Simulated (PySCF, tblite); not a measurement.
# C₅H₉GeNO: geometry, infrared bands and NMR shifts

What infrared bands and NMR shifts should C₅H₉GeNO (`[GeH3][CH2]Cc1ncco1`) show?

Programs: tblite 0.8.0 and PySCF 2.14.0, with density-fitted response routines of our own. Each step states its level of theory. These are calculated values for one molecule in the gas phase, unless marked as measured. Atoms are numbered from 0 throughout.

### Step 1. Starting geometry

17 atoms, charge 0, multiplicity 1; geometry from: force field or distance geometry start.

Bonds of the start (Å): Ge0–C1 1.91, C1–C2 1.52, C2–C3 1.48, C3–N4 1.35, N4–C5 1.35, C5–C6 1.38, C6–O7 1.32, O7–C3 1.32, Ge0–H8 1.55, Ge0–H9 1.58, Ge0–H10 1.57, C1–H11 1.13, C1–H12 1.11, C2–H13 1.13, C2–H14 1.12, C5–H15 1.08, C6–H16 1.09.

### Step 2. Relaxing the molecule with GFN2-xTB

The job: settings as JSON, then the geometry in Å.

```
{"job": {"kind": "relax", "xc": "GFN2-xTB", "basis": "xTB"}, "charge": 0, "multiplicity": 1}
Ge    -2.074200     0.997700    -0.325000
C     -1.504000    -0.817800    -0.532000
C     -0.446100    -1.271900     0.460000
C      0.791900    -0.457800     0.366900
N      1.817200    -0.809700    -0.438300
C      2.785400     0.112900    -0.288700
C      2.343600     1.027000     0.641000
O      1.136400     0.633100     1.017400
H     -0.910400     2.023700    -0.342900
H     -2.852400     1.221100     1.029900
H     -3.063400     1.368000    -1.489900
H     -2.414000    -1.487000    -0.478500
H     -1.159500    -0.938400    -1.578400
H     -0.250000    -2.346900     0.181500
H     -0.843400    -1.331500     1.505800
H      3.754400     0.186300    -0.750800
H      2.881400     1.903200     1.012100
```

Started as:

```sh
OMP_NUM_THREADS=1 python probes_run.py task.json out
```

The driver reads the jobs from task.json and runs them one after another.

Log:

```text
step      E/eV     max force
  0    -657.88282    3.582
  1    -658.19366    0.941
  2    -658.26293    0.574
  3    -658.33266    0.735
  4    -658.36714    0.698
  5    -658.39698    0.546
  6    -658.41812    0.446
  7    -658.43348    0.427
  8    -658.44361    0.295
  9    -658.44944    0.200
 10    -658.45371    0.198
 11    -658.45693    0.167
 12    -658.45971    0.140
 13    -658.46268    0.134
 14    -658.46586    0.154
 15    -658.46882    0.182
 16    -658.47118    0.123
 17    -658.47305    0.106
 18    -658.47475    0.107
 19    -658.47635    0.124
 20    -658.47774    0.108
 21    -658.47885    0.076
 22    -658.47974    0.070
 23    -658.48065    0.080
 24    -658.48182    0.094
 25    -658.48335    0.119
 26    -658.48513    0.117
 27    -658.48701    0.113
 28    -658.48899    0.097
 29    -658.49128    0.144
 30    -658.49397    0.157
 31    -658.49674    0.123
 32    -658.49930    0.140
 33    -658.50181    0.132
 34    -658.50435    0.147
 35    -658.50690    0.155
 36    -658.50943    0.113
 37    -658.51197    0.115
 38    -658.51463    0.129
 39    -658.51739    0.136
 40    -658.51974    0.130
 41    -658.52128    0.081
 42    -658.52221    0.058
 43    -658.52300    0.058
 44    -658.52413    0.095
 45    -658.52598    0.160
 46    -658.52883    0.201
 47    -658.53269    0.180
 48    -658.53757    0.168
 49    -658.54106    0.164
 50    -658.54467    0.175
 51    -658.54866    0.201
 52    -658.55226    0.157
 53    -658.55402    0.145
 54    -658.55614    0.138
 55    -658.55748    0.105
 56    -658.55920    0.066
 57    -658.56009    0.095
 58    -658.56147    0.103
 59    -658.56300    0.115
 60    -658.56510    0.124
 61    -658.56713    0.104
 62    -658.56883    0.076
 63    -658.57007    0.083
 64    -658.57109    0.077
 65    -658.57225    0.074
 66    -658.57362    0.084
 67    -658.57510    0.079
 68    -658.57649    0.064
 69    -658.57749    0.049
 70    -658.57806    0.050
 71    -658.57853    0.052
 72    -658.57898    0.049
 73    -658.57945    0.051
 74    -658.57991    0.042
 75    -658.58030    0.040
 76    -658.58056    0.031
 77    -658.58073    0.030
 78    -658.58087    0.029
 79    -658.58102    0.027
 80    -658.58119    0.040
 81    -658.58139    0.047
 82    -658.58163    0.039
 83    -658.58185    0.038
 84    -658.58204    0.031
 85    -658.58220    0.033
 86    -658.58235    0.035
 87    -658.58252    0.033
 88    -658.58274    0.045
 89    -658.58303    0.049
 90    -658.58335    0.050
 91    -658.58366    0.045
 92    -658.58394    0.033
 93    -658.58419    0.049
 94    -658.58449    0.051
 95    -658.58483    0.055
 96    -658.58522    0.043
 97    -658.58554    0.039
 98    -658.58579    0.041
 99    -658.58600    0.038
100    -658.58626    0.048
101    -658.58656    0.050
102    -658.58687    0.040
103    -658.58697    0.026
104    -658.58704    0.021
105    -658.58710    0.021
106    -658.58722    0.041
107    -658.58738    0.053
108    -658.58756    0.049
109    -658.58772    0.032
110    -658.58785    0.032
111    -658.58799    0.041
112    -658.58817    0.042
113    -658.58840    0.058
114    -658.58867    0.058
115    -658.58910    0.064
116    -658.58972    0.077
117    -658.59023    0.057
118    -658.59058    0.083
119    -658.59075    0.098
120    -658.59123    0.031
121    -658.59148    0.030
122    -658.59208    0.036
123    -658.59230    0.031
124    -658.59249    0.022
125    -658.59258    0.016
126    -658.59263    0.012
127    -658.59266    0.016
128    -658.59269    0.016
129    -658.59271    0.013
130    -658.59273    0.011
131    -658.59273    0.006
```

Relaxation path: (not every step is listed)

| step | energy from step 0 (eV) | largest force (eV/Å) |
| --- | --- | --- |
| 0 | 0.0000 | 3.5824 |
| 1 | -0.3108 | 0.9413 |
| 2 | -0.3801 | 0.5737 |
| 3 | -0.4498 | 0.7353 |
| 4 | -0.4843 | 0.6979 |
| 5 | -0.5142 | 0.5464 |
| 6 | -0.5353 | 0.4457 |
| 7 | -0.5507 | 0.4274 |
| 8 | -0.5608 | 0.2951 |
| 19 | -0.5935 | 0.1243 |
| 30 | -0.6111 | 0.1567 |
| 41 | -0.6385 | 0.0806 |
| 52 | -0.6694 | 0.1570 |
| 63 | -0.6872 | 0.0825 |
| 74 | -0.6971 | 0.0423 |
| 85 | -0.6994 | 0.0334 |
| 96 | -0.7024 | 0.0426 |
| 107 | -0.7046 | 0.0535 |
| 118 | -0.7078 | 0.0827 |
| 126 | -0.7098 | 0.0119 |
| 127 | -0.7098 | 0.0163 |
| 128 | -0.7099 | 0.0161 |
| 129 | -0.7099 | 0.0135 |
| 130 | -0.7099 | 0.0110 |
| 131 | -0.7099 | 0.0059 |

Distances of close pairs at the start and the end, largest changes first:

| bond | before (Å) | after (Å) | change (Å) |
| --- | --- | --- | --- |
| Ge0–H9 | 1.578 | 1.493 | -0.085 |
| Ge0–H10 | 1.572 | 1.503 | -0.069 |
| Ge0–C1 | 1.914 | 1.983 | +0.069 |
| Ge0–H8 | 1.552 | 1.492 | -0.059 |
| C3–N4 | 1.350 | 1.294 | -0.057 |
| C1–H11 | 1.131 | 1.091 | -0.039 |
| C2–H13 | 1.128 | 1.091 | -0.036 |
| C3–O7 | 1.316 | 1.345 | +0.029 |

The next job starts from the end point, and lists it.

### Step 3. Infrared spectrum with GFN2-xTB

The job: settings as JSON, then the geometry in Å.

```
{"job": {"kind": "ir", "xc": "GFN2-xTB", "basis": "xTB"}, "charge": 0, "multiplicity": 1}
Ge    -1.915369     1.100912    -0.177852
C     -1.481681    -0.777306    -0.644244
C     -0.431616    -1.409472     0.266369
C      0.826612    -0.628957     0.245903
N      2.035236    -1.070146     0.112373
C      2.831690     0.040192     0.164782
C      2.043926     1.131588     0.329822
O      0.761148     0.707248     0.383299
H     -1.108390     2.118090    -0.913459
H     -1.803073     1.350238     1.290073
H     -3.347548     1.360595    -0.552994
H     -2.396064    -1.370373    -0.587548
H     -1.140286    -0.823124    -1.679790
H     -0.201009    -2.432468    -0.035488
H     -0.809188    -1.430645     1.293688
H      3.895264    -0.035106     0.077420
H      2.233349     2.180766     0.417736
```

Log:

```text
mode    cm-1     km/mol
  1      30.7      2.60
  2     101.9      1.62
  3     135.9      1.85
  4     201.2      3.31
  5     243.0      0.61
  6     296.9      2.25
  7     410.5     16.76
  8     484.0     50.84
  9     523.7     36.28
 10     583.3     56.62
 11     607.4      0.62
 12     656.0      9.88
 13     704.0     57.49
 14     752.5      3.25
 15     785.2    325.85
 16     799.0    111.80
 17     840.8      5.14
 18     865.9    119.13
 19     895.6    115.76
 20     904.5      8.69
 21     924.9      4.87
 22     952.2      2.38
 23    1040.2      5.74
 24    1072.6     44.86
 25    1102.8      2.68
 26    1119.4      9.92
 27    1158.6     18.27
 28    1164.1     14.14
 29    1241.2     16.56
 30    1263.8      2.44
 31    1311.5      1.63
 32    1324.9     86.39
 33    1454.4      3.85
 34    1466.5      3.08
 35    1494.0      7.15
 36    1592.7     81.37
 37    1970.5    210.66
 38    2051.7    449.60
 39    2086.9    460.21
 40    2934.5     15.32
 41    2960.3     53.21
 42    2973.4     30.02
 43    2993.2     24.48
 44    3186.2      1.68
 45    3200.4     12.52
```

The strongest bands and the atoms that carry them (share of the mass-weighted mode):

| cm⁻¹ | km/mol | atoms |
| --- | --- | --- |
| 785 | 325.9 | H8 36 %, H9 35 %, H10 22 % |
| 799 | 111.8 | H11 22 %, C1 18 %, C2 15 %, H12 11 % |
| 866 | 119.1 | H9 46 %, H10 24 %, H8 23 % |
| 896 | 115.8 | H10 43 %, H8 38 %, H9 10 % |
| 1325 | 86.4 | C3 23 %, C5 19 %, N4 18 %, C6 12 % |
| 1970 | 210.7 | H10 66 %, H9 18 %, H8 16 % |
| 2052 | 449.6 | H9 34 %, H10 33 %, H8 31 % |
| 2087 | 460.2 | H8 52 %, H9 46 % |

### Step 4. NMR shieldings: PBE0/pcSseg-1

Settings changed since step 3:

```diff
@@ -1,2 +1,2 @@
-{"job": {"kind": "ir", "xc": "GFN2-xTB", "basis": "xTB"}, "charge": 0, "multiplicity": 1}
+{"job": {"kind": "nmr", "xc": "PBE0", "basis": "pcSseg-1"}, "charge": 0, "multiplicity": 1}
 Ge    -1.915369     1.100912    -0.177852
```

With the program's defaults for keys left out, this is: GIAO PBE0/pcSseg-1 NMR shielding, non-relativistic, gas phase.

Log:

```text
coarse grid: 65864 points
cycle   1  E = -2401.9151974263  dE =  7.169e-01  |g| = 9.601e-01  |ddm| = 3.864e+00
cycle   2  E = -2401.8666545348  dE =  4.854e-02  |g| = 1.042e+00  |ddm| = 1.040e+00
cycle   3  E = -2401.9993855944  dE = -1.327e-01  |g| = 1.520e-01  |ddm| = 6.515e-01
cycle   4  E = -2402.0031435328  dE = -3.758e-03  |g| = 7.401e-02  |ddm| = 1.368e-01
cycle   5  E = -2402.0041226647  dE = -9.791e-04  |g| = 1.873e-02  |ddm| = 5.929e-02
cycle   6  E = -2402.0041869759  dE = -6.431e-05  |g| = 6.106e-03  |ddm| = 1.527e-02
cycle   7  E = -2402.0041931947  dE = -6.219e-06  |g| = 1.279e-03  |ddm| = 4.887e-03
final grid: 139632 points
cycle   8  E = -2402.0042293327  dE =  4.929e-07  |g| = 1.953e-03  |ddm| = 3.203e-03
cycle   9  E = -2402.0042276931  dE =  1.640e-06  |g| = 3.291e-03  |ddm| = 4.195e-03
cycle  10  E = -2402.0042302459  dE = -2.553e-06  |g| = 2.619e-04  |ddm| = 2.620e-03
cycle  11  E = -2402.0042302611  dE = -1.522e-08  |g| = 5.118e-05  |ddm| = 2.243e-04
cycle  12  E = -2402.0042302616  dE = -5.384e-10  |g| = 1.403e-05  |ddm| = 4.785e-05
converged SCF energy = -2402.0042302616

GIAO shielding tensors (ppm)
atom      isotropic    diamagn.    paramagn.     s11        s22        s33       span
  0 Ge    1553.123    2754.680   -1201.557   1481.547   1508.201   1669.621    188.073
  1 C      175.772     250.336     -74.564    162.142    174.786    190.387     28.245
  2 C      156.642     245.994     -89.352    147.626    157.695    164.606     16.981
  3 C       16.625     257.500    -240.875    -58.220     33.225     74.869    133.089
  4 N      -24.307     332.567    -356.875   -215.731    -85.486    228.294    444.025
  5 C       51.624     258.488    -206.864    -34.109     59.748    129.233    163.342
  6 C       44.753     250.992    -206.239    -39.026     58.928    114.357    153.383
  7 O       17.234     402.093    -384.859   -132.003    -38.914    222.620    354.623
  8 H       27.793      29.851      -2.059     20.465     24.234     38.679     18.214
  9 H       27.804      29.602      -1.798     21.665     23.727     38.020     16.355
 10 H       28.088      28.787      -0.699     20.874     22.689     40.702     19.828
 11 H       30.305      29.593       0.712     23.705     28.866     38.346     14.641
 12 H       30.420      30.990      -0.570     25.549     28.804     36.909     11.360
 13 H       28.213      29.435      -1.222     22.334     27.033     35.271     12.938
 14 H       28.824      29.893      -1.069     25.028     27.315     34.129      9.102
 15 H       24.457      30.782      -6.325     22.127     24.820     26.425      4.298
 16 H       24.046      30.465      -6.419     21.523     23.928     26.687      5.164
```

Wall time 26 s (1 thread of AMD EPYC 9B45, shared host); peak memory 0.9 GiB.

Shifts follow as δ = σ(reference) − σ, with reference shieldings (ppm) from runs at the same level and on the same kind of geometry: 1H TMS 31.72, 13C TMS 186.9, 15N NH3 267.7, 17O H2O 336.1, 73Ge GeMe4 1331. The references are single molecules in the gas phase, so shifts against H2O, NH3, PH3, H3PO4 or CFCl3 are not on the usual liquid scales and can be off by tens of ppm. Atoms listed in one row are averaged.

| atoms | environment | σ (ppm) | δ (ppm) |
| --- | --- | --- | --- |
| C3 | substituted aromatic carbon next to the ring oxygen | 16.6 | 170.3 |
| C6 | aromatic CH next to the ring oxygen | 44.8 | 142.2 |
| C5 | aromatic CH next to a ring nitrogen | 51.6 | 135.3 |
| C2 | sp3 CH2 on an aromatic ring | 156.6 | 30.3 |
| C1 | sp3 CH2 bonded to Ge | 175.8 | 11.2 |
| H16 | hydrogen on an aromatic CH next to the ring oxygen | 24.05 | 7.67 |
| H15 | hydrogen on an aromatic CH next to a ring nitrogen | 24.46 | 7.26 |
| H8, H9, H10 | hydrogen on a germanium bonded to C | 27.89 | 3.82 |
| H13, H14 | hydrogen on an sp3 CH2 on an aromatic ring | 28.52 | 3.20 |
| H11, H12 | hydrogen on an sp3 CH2 bonded to Ge | 30.36 | 1.35 |
| Ge0 | germanium bonded to C, 3 H | 1553 | -222 |
| N4 | pyridine-type nitrogen of an azole | -24.3 | 292.0 |
| O7 | aromatic ring oxygen | 17.2 | 318.8 |

The run also stored atomic charges by several schemes (e):

| atoms | Mulliken | IAO | Hirshfeld | ESP fit |
| --- | --- | --- | --- | --- |
| Ge0 | 0.26 | 0.48 | 0.28 | 0.24 |
| C1 | -0.50 | -0.50 | -0.14 | -0.09 |
| C2 | -0.11 | -0.27 | -0.07 | -0.15 |
| C3 | 0.34 | 0.30 | 0.14 | 0.58 |
| N4 | -0.41 | -0.33 | -0.20 | -0.67 |
| C5 | -0.01 | -0.10 | -0.04 | 0.29 |
| C6 | 0.11 | -0.03 | 0.00 | -0.54 |
| O7 | -0.41 | -0.24 | -0.03 | 0.00 |

Mayer bond orders: Ge0–C1 0.92, C1–C2 1.03, C2–C3 1.02, C3–N4 1.68, N4–C5 1.27, C5–C6 1.66, C6–O7 1.04, O7–C3 1.05.

Ring of atoms C3, N4, C5, C6, O7: NICS(0) -11.2, NICS(1) -10.2, NICS(1)zz -26.0 ppm (means of both faces).

The fields below are evaluated on a grid from the run's orbitals.

Frontier orbitals at PBE0/pcSseg-1, with the share of their density that lies nearest to each atom:

| orbital | energy (eV) | lies on |
| --- | --- | --- |
| HOMO | -7.12 | C6 33 %; C3, C5 about 20 % each; N4 9 % |
| LUMO | -0.13 | C3, C6 about 22 % each; O7 15 %; N4 9 % |

ELF in a plane through or near 10 of the atoms.

Values, 10 rows by 14 columns:
```
0.00 0.00 0.00 0.00 0.00 0.00 0.00 0.00 0.00 0.00 0.00 0.00 0.00 0.00
0.00 0.00 0.00 0.00 0.00 0.00 0.00 0.03 0.00 0.00 0.00 0.00 0.00 0.00
0.00 0.00 0.00 0.00 0.39 0.26 0.41 1.00 0.45 0.01 0.01 0.00 0.00 0.00
0.00 0.00 0.00 0.05 0.88 0.85 0.15 0.86 0.41 0.81 0.97 0.00 0.00 0.00
0.00 0.00 0.87 0.65 0.80 0.73 0.21 0.70 0.74 0.81 0.73 0.00 0.00 0.00
0.00 0.01 0.94 0.88 0.33 0.15 0.81 0.07 0.70 0.45 0.21 0.26 0.00 0.00
0.00 0.00 0.00 0.03 0.62 0.41 0.78 0.10 0.22 0.74 1.00 1.00 0.14 0.00
0.00 0.00 0.00 0.24 1.00 0.89 0.01 0.17 0.79 0.28 0.86 0.89 0.01 0.00
0.00 0.00 0.00 0.00 0.25 0.09 0.00 0.05 0.18 0.03 0.02 0.00 0.00 0.00
0.00 0.00 0.00 0.00 0.00 0.00 0.00 0.00 0.00 0.00 0.00 0.00 0.00 0.00
```
The map spans 12.9 Å across and 10.0 Å up, centred on the molecule. Atoms in the plane (x, y in Å): Ge0 (1.9, -1.2), C3 (-0.8, 0.7), N4 (-2.0, 1.1), C5 (-2.8, 0.1), C6 (-2.1, -1.1), O7 (-0.8, -0.7), H10 (3.3, -1.5), H11 (2.5, 1.3), H13 (0.3, 2.4), H16 (-2.3, -2.1).

log10 of the density (e/Å³) in the same plane.

Values, 10 rows by 14 columns:
```
-4.0 -4.0 -4.0 -4.0 -4.0 -4.0 -4.0 -4.0 -4.0 -4.0 -4.0 -4.0 -4.0 -4.0
-4.0 -4.0 -4.0 -4.0 -4.0 -4.0 -3.1 -2.7 -3.1 -4.0 -4.0 -4.0 -4.0 -4.0
-4.0 -4.0 -4.0 -3.0 -1.9 -1.7 -1.4 -0.4 -1.4 -2.3 -2.8 -4.0 -4.0 -4.0
-4.0 -4.0 -3.0 -1.8 -0.5 -0.1 -0.7  0.2 -0.4 -0.6 -1.2 -3.0 -4.0 -4.0
-4.0 -3.1 -1.5 -0.5  0.1  0.5  0.7  0.0  0.2  0.0 -1.0 -2.7 -4.0 -4.0
-4.0 -2.9 -1.2 -0.1  0.5 -0.3  0.4 -0.8 -0.3 -0.2 -1.1 -2.0 -3.0 -4.0
-4.0 -3.9 -2.7 -1.5 -0.1  0.1 -0.1 -1.0  0.2  1.6  0.1 -1.0 -2.5 -4.0
-4.0 -4.0 -3.8 -2.0 -0.5 -0.8 -2.0 -1.5 -0.7 -0.8 -1.0 -1.7 -2.9 -4.0
-4.0 -4.0 -4.0 -3.2 -2.3 -2.4 -3.2 -2.5 -2.0 -2.2 -2.5 -3.0 -3.9 -4.0
-4.0 -4.0 -4.0 -4.0 -4.0 -4.0 -4.0 -3.9 -3.5 -3.6 -4.0 -4.0 -4.0 -4.0
```
The map spans 12.9 Å across and 10.0 Å up, centred on the molecule. Atoms in the plane (x, y in Å): Ge0 (1.9, -1.2), C3 (-0.8, 0.7), N4 (-2.0, 1.1), C5 (-2.8, 0.1), C6 (-2.1, -1.1), O7 (-0.8, -0.7), H10 (3.3, -1.5), H11 (2.5, 1.3), H13 (0.3, 2.4), H16 (-2.3, -2.1).

On the surface of density 0.002 e/bohr³ the electrostatic potential runs from -1.66 V near N4 to 1.27 V near H16.

### Step 5. Results

```
                                                              quantity                                value
                             strongest single infrared mode (GFN2-xTB)                2087 cm⁻¹, 460 km/mol
                                          zero-point energy (GFN2-xTB)                        78.4 kcal/mol
                                13C shifts against TMS (PBE0/pcSseg-1)  170.3, 142.2, 135.3, 30.3, 11.2 ppm
1H shifts against TMS (PBE0/pcSseg-1, means over atoms taken as alike)     7.67, 7.26, 3.82, 3.20, 1.35 ppm
                             73Ge shifts against GeMe4 (PBE0/pcSseg-1)                             -222 ppm
                                15N shifts against NH3 (PBE0/pcSseg-1)                            292.0 ppm
                                17O shifts against H2O (PBE0/pcSseg-1)                            318.8 ppm
                                 surface potential, least and greatest                   -1.66 V and 1.27 V
```

What this shows: Relaxing lowered the energy by 0.710 eV in 131 steps; the close pair that moved most is Ge0–H9, from 1.578 to 1.493 Å. All 45 modes are real, so the xTB geometry is a minimum. The strongest single mode, at 2087 cm⁻¹, moves mainly H8 and H9. GFN2-xTB is a fitted tight-binding method: band positions and strengths are rough. Its intensities can rank the bands wrongly. At PBE0/pcSseg-1: The widest tensor belongs to N4: span 444 ppm, with a paramagnetic part of -357 ppm. NICS(1)zz of -26 ppm above the planar ring from C3 marks a diatropic (aromatic) ring current. Spin-orbit coupling is left out, which matters for shieldings and couplings at and beside the heavy atoms.
